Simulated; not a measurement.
# SiSnGe2: under pressure, part 2 of 3

Aim: for SiSnGe2, follow cell and modes under pressure.

DFT PBEsol, scalar-relativistic, plane waves, PAW. The steps go on from the part before. This is a trial structure built by rule; it need not be a known or stable form of this composition.

### Step 3. Phonons at Γ at 3 GPa

File input.yaml:

```yaml
crystal:
  lattice:
    - [2.0261581869, 1.1698029746, 6.671132438]
    - [-2.0261581869, 1.1698029746, 6.671132438]
    - [0.0, -2.3396059493, 6.671132438]
  atoms:
    - { symbol: Si, position: [-0.0001449331, -0.0001449331, -0.0001449331] }
    - { symbol: Sn, position: [0.5011038948, 0.5011038948, 0.5011038948] }
    - { symbol: Ge, position: [0.1176264391, 0.1176264391, 0.1176264391] }
    - { symbol: Ge, position: [0.6314145992, 0.6314145992, 0.6314145992] }
basis:
  ecutwfc: 420
kpoints:
  mp_grid: { grid: [12, 12, 12] }
hamiltonian:
  xc: pbesol
scf:
  occupations: { method: fermi_dirac, width: 0.15 }
output:
  eigenvalues: true
phonons:
  method: dfpt
  eigenvectors: true
```

On the command line:

```sh
$ dft run input.yaml --threads 2 --pin off --max-ram 6144MiB --backend cpu --events-out ev --progress --plain --runs-dir out
```

The log of the run:

```text
Warning: RAYON_NUM_THREADS=2 ignored (pool sized by the plan → 2); use --threads N
band count auto-derived: 29 (N_el = 46.0; filled up to band 23; 28 by the electrons, moments and atoms)
Engine: dft, x86_64-unknown-linux-gnu
Pseudopotentials: kind: paw
Pseudopotential: Si, paw, valence charge 4, recommended cutoff 420 eV (normal), Si.paw
Pseudopotential: Sn, paw, valence charge 14, recommended cutoff 420 eV (normal), Sn.paw
Pseudopotential: Ge, paw, valence charge 14, recommended cutoff 420 eV (normal), Ge.paw
Functional definition: PBEsol
  exchange = pbesol_x
  correlation = pbesol_c
Crystal: 4 atoms, lattice volume = 94.872 Å³
Basis set: ecut = 420 eV, 1853 PW (Γ), exchange–correlation on 96×96×96 points (8 copies of the dense FFT grid, shifted against one another)
Bands: 29, of which v1, the nominal top of the filled ones, is band 23 counted from 1 (22 counted from 0)
Symmetry: 6 space group operations
k-points: 476 of 1728 (irreducible under 2 space group operations, time reversal used)
Non-local potential: Si, projectors of the file, l = 0: 2, l = 1: 2, l = 2: 2
Non-local potential: Sn, projectors of the file, l = 0: 2, l = 1: 2, l = 2: 2, l = 3: 2
Non-local potential: Ge, projectors of the file, l = 0: 2, l = 1: 2, l = 2: 3, l = 3: 1
PAW form: soft (Blöchl's): semilocal exchange-correlation on the pseudo side does not see the compensation charge
PAW frozen core: Si, regenerated for the run's functional, and the local potential with it (the file was generated under x = pbe(κ = 0.804, μ = 0.2195149727645171), c = pbe(β = 0.06672455060314922))
PAW frozen core: Sn, regenerated for the run's functional, and the local potential with it (the file was generated under x = pbe(κ = 0.804, μ = 0.2195149727645171), c = pbe(β = 0.06672455060314922))
PAW frozen core: Ge, regenerated for the run's functional, and the local potential with it (the file was generated under x = pbe(κ = 0.804, μ = 0.2195149727645171), c = pbe(β = 0.06672455060314922))
PAW one-centre angular grid: Si, 110 points (default); XC on 64 Gauss nodes
PAW one-centre angular grid: Sn, 590 points (default); XC on 64 Gauss nodes
PAW one-centre angular grid: Ge, 590 points (default); XC on 64 Gauss nodes
Initial density: superposition of atomic densities (neutral atoms: chi_scale 0, normalization atom), corrected by the library's trained network
Initial wavefunctions: pseudopotential atomic-orbital guess
Functional: x = pbesol(κ = 0.804, μ = 0.12345679012345678), c = pbesol(β = 0.046)
SCF iter   1: F=—  HF=-15077.904431 eV  |F-HF|=—  |Δ(HF+E_count)|=         —  Δρ=3.35e-3  dr2=3.01e-2  ethr=1.77e-3  ⟨swp⟩=6.3  Hψ=62473  notcnv=0
preconditioner: auto → Kerker (q_TF=auto, 2.418 Å⁻¹)  [metal: Δε(μ)=0.044 eV  Ē_g=20.399 eV  σ=0.150 eV  W_gap=0.07  n_scr=28 (ndim 8)  ℏωp=25.9 eV  f_vac=0.024  D(μ)=0.31/eV (n_scr^D=0)]
SCF iter   2: F=—  HF=-15077.897777 eV  |F-HF|=—  |Δ(HF+E_count)|=   6.65e-3  Δρ=2.33e-3  dr2=1.42e-2  ethr=6.55e-5  ⟨swp⟩=1.0  Hψ=17614  notcnv=0
SCF iter   3: F=—  HF=-15077.895224 eV  |F-HF|=—  |Δ(HF+E_count)|=   2.55e-3  Δρ=1.38e-3  dr2=1.86e-3  ethr=3.09e-5  ⟨swp⟩=2.0  Hψ=24765  notcnv=0
SCF iter   4: F=—  HF=-15077.894458 eV  |F-HF|=—  |Δ(HF+E_count)|=   7.66e-4  Δρ=7.82e-4  dr2=8.51e-4  ethr=4.05e-6  ⟨swp⟩=2.0  Hψ=20944  notcnv=0
SCF iter   5: F=—  HF=-15077.894300 eV  |F-HF|=—  |Δ(HF+E_count)|=   1.58e-4  Δρ=2.22e-4  dr2=1.01e-4  ethr=1.85e-6  ⟨swp⟩=2.0  Hψ=20009  notcnv=0
SCF iter   6: F=—  HF=-15077.894304 eV  |F-HF|=—  |Δ(HF+E_count)|=   4.17e-6  Δρ=2.31e-4  dr2=3.87e-5  ethr=2.19e-7  ⟨swp⟩=2.0  Hψ=24735  notcnv=0
SCF iter   7: F=—  HF=-15077.894281 eV  |F-HF|=—  |Δ(HF+E_count)|=   2.29e-5  Δρ=7.19e-5  dr2=5.18e-6  ethr=8.42e-8  ⟨swp⟩=2.0  Hψ=24761  notcnv=0
SCF iter   8: F=—  HF=-15077.894281 eV  |F-HF|=—  |Δ(HF+E_count)|=   3.83e-7  Δρ=4.22e-5  dr2=1.41e-6  ethr=1.13e-8  ⟨swp⟩=2.0  Hψ=24769  notcnv=0
SCF iter   9: F=—  HF=-15077.894289 eV  |F-HF|=—  |Δ(HF+E_count)|=   7.87e-6  Δρ=1.45e-5  dr2=3.08e-7  ethr=3.06e-9  ⟨swp⟩=2.3  Hψ=23901  notcnv=0
SCF iter  10: F=—  HF=-15077.894289 eV  |F-HF|=—  |Δ(HF+E_count)|=   6.62e-9  Δρ=3.07e-6  dr2=2.17e-8  ethr=6.70e-10  ⟨swp⟩=2.0  Hψ=20047  notcnv=0
SCF iter  11: F=—  HF=-15077.894289 eV  |F-HF|=—  |Δ(HF+E_count)|=   5.00e-9  Δρ=8.97e-7  dr2=1.45e-9  ethr=4.72e-11  ⟨swp⟩=2.0  Hψ=19763  notcnv=0
SCF iter  12: F=—  HF=-15077.894289 eV  |F-HF|=—  |Δ(HF+E_count)|=  3.55e-10  Δρ=3.21e-7  dr2=1.87e-10  ethr=3.15e-12  ⟨swp⟩=2.0  Hψ=20225  notcnv=0
SCF iter  13: F=—  HF=-15077.894289 eV  |F-HF|=—  |Δ(HF+E_count)|=  2.91e-11  Δρ=9.69e-8  dr2=2.89e-11  ethr=1.00e-12  ⟨swp⟩=2.0  Hψ=18123  notcnv=0
SCF iter  14: F=-15077.894289 eV  HF=-15077.894289 eV  |F-HF|=0.00e0  |Δ(HF+E_count)|=  7.28e-12  Δρ=3.31e-8  dr2=4.13e-12  ethr=1.00e-12  ⟨swp⟩=6.0  Hψ=57574  notcnv=0
SCF 1 converged in 14 iterations: F = -15077.894289 eV  dr2 = 4.13e-12
DFPT response loops at Γ: preconditioner auto → Kerker (q_TF=auto, 2.418 Å⁻¹) (partly filled bands, converged f_vac=0.017); β = 1.00, the filter's whole step (`scf.mixing.beta` (0.50) is not read by the response loops under this deck's `scf.mixing.preconditioner`; to damp them name `kerker` or `kerker_dos`, under which they read `scf.mixing.beta`, and type it under 1.00, their step now; both keys bind the ground state too); Broyden in place of MSR1
```

Wall time 16 min (2 threads of Intel Xeon at 2.50GHz (Skylake/Cascade Lake), shared host).

The run hit its time limit, so its numbers aren't used.

[end of part 2 of 3]
